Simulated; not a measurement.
# GaH3 (SMILES [H][Ga]([H])[H]): levels of theory compared

Aim: a comparison of 6 runs (B2PLYP/STO-3G, BLYP/STO-3G, UB3LYP/STO-3G, UPBE/STO-3G, r2SCAN/STO-3G, revPBE/STO-3G) of GaH3. 

Program for the calculation: unnamed code.

81 further runs of the same task are left out: 49 that didn't finish, 32 set aside as unsound or not needed.

## Step 1: The molecule

The species is GaH3 (4 atoms), meant as a singlet with charge 0. SMILES: `[H][Ga]([H])[H]`. The H3–Ga1 distance was set to 1.958 Å, away from the relaxed value.

Bond lengths: Ga1–H2 1.567 Å, Ga1–H4 1.566 Å. Angles: H2–Ga1–H4 120.0°.

## Step 2: The energy at B2PLYP/STO-3G (run 1)

Contents of run.yaml:

```yaml
crystal:
  periodic: [false, false, false]
  atoms:
    - {symbol: Ga, position_ang: [0.189238, -0.342646, 0.006255]}
    - {symbol: H, position_ang: [1.755488, -0.371846, 0.018345]}
    - {symbol: H, position_ang: [-0.757820, 1.371010, -0.018620]}
    - {symbol: H, position_ang: [-0.618712, -1.684636, 0.008945]}
basis:
  gaussian:
    orbitals: STO-3G
correlation:
  frozen_orbitals: {Ga: 9, H: 0}
hamiltonian:
  xc: {name: B2PLYP}
accuracy: high
total_charge: 0
```

Started as:

```bash
$ dft run run.yaml --threads 1 --pin off --max-ram 2610MiB --events-out events.jsonl --progress --plain --runs-dir runs
```

Output:

```text
Warning: RAYON_NUM_THREADS=1 ignored (pool sized by the plan → 1); use --threads N
Functional definition: B2PLYP
  name "B2PLYP"
  parameter a = 0.53
  parameter c = 0.27
  exchange = (1 - a)*b88_x + a*exact_x
  correlation = (1 - c)*lyp_c + c*(mp2_os + mp2_ss)
259 factors; integrals over basis functions are off by at most 2.5e-8 eV
mean field evaluation 1: about -51637.0106 eV, gradient 2.2e2 eV
mean field evaluation 2: about -51637.0510 eV, gradient 2.2e2 eV
mean field evaluation 4: about -51728.8541 eV, gradient 1.4e2 eV
mean field evaluation 8: about -51796.7151 eV, gradient 9.7e0 eV
mean field evaluation 16: about -51797.4541 eV, gradient 1.3e0 eV
mean field evaluation 32: about -51797.6106 eV, gradient 5.4e-2 eV
mean field evaluation 64: about -51797.5989 eV, gradient 8.1e-1 eV
mean field evaluation 96: about -51797.3552 eV, gradient 3.9e0 eV
mean field evaluation 128: about -51739.1581 eV, gradient 1.0e2 eV
mean field evaluation 160: about -51748.5170 eV, gradient 5.8e1 eV
mean field evaluation 192: about -51797.6051 eV, gradient 7.4e-2 eV
mean field evaluation 224: about -51797.6059 eV, gradient 1.6e-1 eV
mean field -51797.61062614 eV, -1903.5270808292 hartree, gradient 2.8e-8 eV, S^2 0.000000; 8 other end points of the search recorded, 0 dependent functions left out; unrestricted orbitals would lower it
9 core orbitals not correlated: weight in the atoms' cores, before any rotation towards them, 1.000 or more for the frozen orbitals, at most 0.000 for the correlated occupied ones
reference -51797.61064251 eV, -1903.5270814308 hartree; 8, 8 occupied and 4, 4 virtual orbitals, 259 factors
second order -3.69215841 eV of doubles, -0.00000000 eV of singles
Total energy: -51798.60752528 eV, -1903.5637161969 hartree
```

It took 7.2 s on 1 thread of Arm Neoverse V1, shared host.

## Step 3: The energy at BLYP/STO-3G (run 2)

Contents of molecule.yaml:

```yaml
crystal:
  periodic: [false, false, false]
  atoms:
    - symbol: Ga
      position_ang: [0.189238, -0.342646, 0.006255]
    - symbol: H
      position_ang: [1.755488, -0.371846, 0.018345]
    - symbol: H
      position_ang: [-0.757820, 1.371010, -0.018620]
    - symbol: H
      position_ang: [-0.618712, -1.684636, 0.008945]
basis:
  gaussian:
    orbitals: STO-3G
accuracy: high
hamiltonian:
  xc: {name: BLYP}
```

Started as:

```bash
$ dft run molecule.yaml --threads 1 --pin off --max-ram 2610MiB --events-out events.jsonl --progress --plain --runs-dir runs
```

Output:

```text
Warning: RAYON_NUM_THREADS=1 ignored (pool sized by the plan → 1); use --threads N
Functional definition: BLYP
  name "BLYP"
  parameter beta = 0.0042
  parameter a = 0.04918
  parameter b = 0.132
  parameter c = 0.2533
  parameter d = 0.349
  exchange = b88_x(beta = beta)
  correlation = lyp_c(a = a, b = b, c = c, d = d)
259 factors; integrals over basis functions are off by at most 2.5e-8 eV
mean field evaluation 1: about -51193.8572 eV, gradient 2.2e2 eV
mean field evaluation 2: about -51750.3245 eV, gradient 6.1e1 eV
mean field evaluation 4: about -51250.0537 eV, gradient 3.2e2 eV
mean field evaluation 8: about -51521.0957 eV, gradient 3.4e2 eV
mean field evaluation 16: about -51806.3674 eV, gradient 2.3e0 eV
mean field evaluation 32: about -51786.6469 eV, gradient 5.2e1 eV
mean field -51806.51089664 eV, -1903.8541597371 hartree, gradient 2.7e-8 eV, S^2 0.000000; 6 other end points of the search recorded, 0 dependent functions left out
reference -51806.51093120 eV, -1903.8541610071 hartree; 17, 17 occupied and 4, 4 virtual orbitals, 259 factors
Total energy: -51806.51093120 eV, -1903.8541610071 hartree
```

Run time: 1.4 s. Hardware: 1 thread of Arm Neoverse V1, shared host.

Run 3 isn't shown in full; the table further down has it.

## Step 4: A single-point energy at UPBE/STO-3G (run 4)

Contents of job.yaml:

```yaml
crystal:
  periodic: [false, false, false]
  atoms:
    - symbol: Ga
      position_ang: [0.189238, -0.342646, 0.006255]
    - symbol: H
      position_ang: [1.755488, -0.371846, 0.018345]
    - symbol: H
      position_ang: [-0.757820, 1.371010, -0.018620]
    - symbol: H
      position_ang: [-0.618712, -1.684636, 0.008945]
basis:
  gaussian:
    orbitals: STO-3G
magnetization:
  spin_polarized: true
accuracy: high
hamiltonian:
  xc: pbe
```

Started as:

```bash
$ dft run job.yaml --threads 1 --pin off --max-ram 2610MiB --events-out events.jsonl --progress --plain --runs-dir runs
```

Output:

```text
Warning: RAYON_NUM_THREADS=1 ignored (pool sized by the plan → 1); use --threads N
Functional definition: PBE
  name "PBE"
  parameter kappa = 0.804
  parameter beta = 0.06672455060314922
  exchange = pbe_x(kappa = kappa, mu = beta*pi^2/3)
  correlation = pbe_c(beta = beta)
259 factors; integrals over basis functions are off by at most 2.5e-8 eV
mean field evaluation 1: about -51186.9302 eV, gradient 1.6e2 eV
mean field evaluation 2: about -51743.4064 eV, gradient 4.3e1 eV
mean field evaluation 4: about -51215.9252 eV, gradient 2.0e2 eV
mean field evaluation 8: about -51590.4122 eV, gradient 2.0e2 eV
mean field evaluation 16: about -51798.8291 eV, gradient 2.0e0 eV
mean field evaluation 32: about -51799.3088 eV, gradient 2.8e-8 eV
mean field evaluation 64: about -51799.0254 eV, gradient 3.8e0 eV
mean field evaluation 96: about -51798.2535 eV, gradient 2.2e0 eV
mean field evaluation 128: about -51799.2637 eV, gradient 2.0e0 eV
mean field -51799.30878985 eV, -1903.5894871944 hartree, gradient 8.7e-8 eV, S^2 0.603236; 10 other end points of the search recorded, 0 dependent functions left out
reference -51799.30879164 eV, -1903.5894872602 hartree; 17, 17 occupied and 4, 4 virtual orbitals, 259 factors
Total energy: -51799.30879164 eV, -1903.5894872602 hartree
```

It took 6.9 s on 1 thread of Arm Neoverse V1, shared host; peak memory 0.11 GiB.

Run 5 isn't shown in full; the table further down has it.

## Step 5: The energy at revPBE/STO-3G (run 6)

Contents of in.yaml:

```yaml
crystal:
  periodic: [false, false, false]
  atoms:
    - {symbol: Ga, position_ang: [0.189238, -0.342646, 0.006255]}
    - {symbol: H, position_ang: [1.755488, -0.371846, 0.018345]}
    - {symbol: H, position_ang: [-0.757820, 1.371010, -0.018620]}
    - {symbol: H, position_ang: [-0.618712, -1.684636, 0.008945]}
basis:
  gaussian:
    orbitals: STO-3G
hamiltonian:
  xc: {name: revPBE}
accuracy: high
```

Started as:

```bash
$ dft run in.yaml --threads 1 --pin off --max-ram 2610MiB --events-out events.jsonl --progress --plain --runs-dir runs
```

Output:

```text
Warning: RAYON_NUM_THREADS=1 ignored (pool sized by the plan → 1); use --threads N
Functional definition: revPBE
  name "revPBE"
  parameter kappa = 1.245
  parameter beta = 0.06672455060314922
  exchange = pbe_x(kappa = kappa, mu = beta*pi^2/3)
  correlation = pbe_c(beta = beta)
259 factors; integrals over basis functions are off by at most 2.5e-8 eV
mean field evaluation 1: about -51192.5939 eV, gradient 2.2e2 eV
mean field evaluation 2: about -51748.6764 eV, gradient 6.1e1 eV
mean field evaluation 4: about -51227.8433 eV, gradient 2.9e2 eV
mean field evaluation 8: about -51501.5333 eV, gradient 3.5e2 eV
mean field evaluation 16: about -51804.3840 eV, gradient 2.3e0 eV
mean field evaluation 32: about -51783.1990 eV, gradient 4.6e1 eV
mean field -51804.50491707 eV, -1903.7804413476 hartree, gradient 1.9e-8 eV, S^2 0.000000; 6 other end points of the search recorded, 0 dependent functions left out
reference -51804.50491927 eV, -1903.7804414284 hartree; 17, 17 occupied and 4, 4 virtual orbitals, 259 factors
Total energy: -51804.50491927 eV, -1903.7804414284 hartree
```

It took 1.6 s on 1 thread of Arm Neoverse V1, shared host.

## Step 6: All runs side by side

```csv
run,level,frozen core orbitals,energy (Eh),wall time
1,B2PLYP/STO-3G,9,-1903.563716,7.2 s
2,BLYP/STO-3G,–,-1903.854161,1.4 s
3,UB3LYP/STO-3G,–,-1903.941302,6.9 s
4,UPBE/STO-3G,–,-1903.589487,6.9 s
5,r2SCAN/STO-3G,–,-1903.991694,4.5 s
6,revPBE/STO-3G,–,-1903.780441,1.6 s
```

## Step 7: What came out

| quantity | value |
| --- | --- |
| run 6: total energy | -1903.78044 Eh |

Totals of different functionals can't be ranked against each other. In run 1 the log says that unrestricted orbitals would lower the reference, so the values rest on an unstable closed-shell determinant (other closed-shell runs at this shape may share the fault). In runs 1, 2, 3, 4, 5, 6 the basis is minimal, so the values are rough. Spin contamination of the reference: run 3 ⟨S²⟩ = 0.72, run 4 ⟨S²⟩ = 0.60. Where it is this large, the reference is a mixture of spin states, and values that rest on it are in doubt. All runs together took 29 s, the longest 7.2 s.
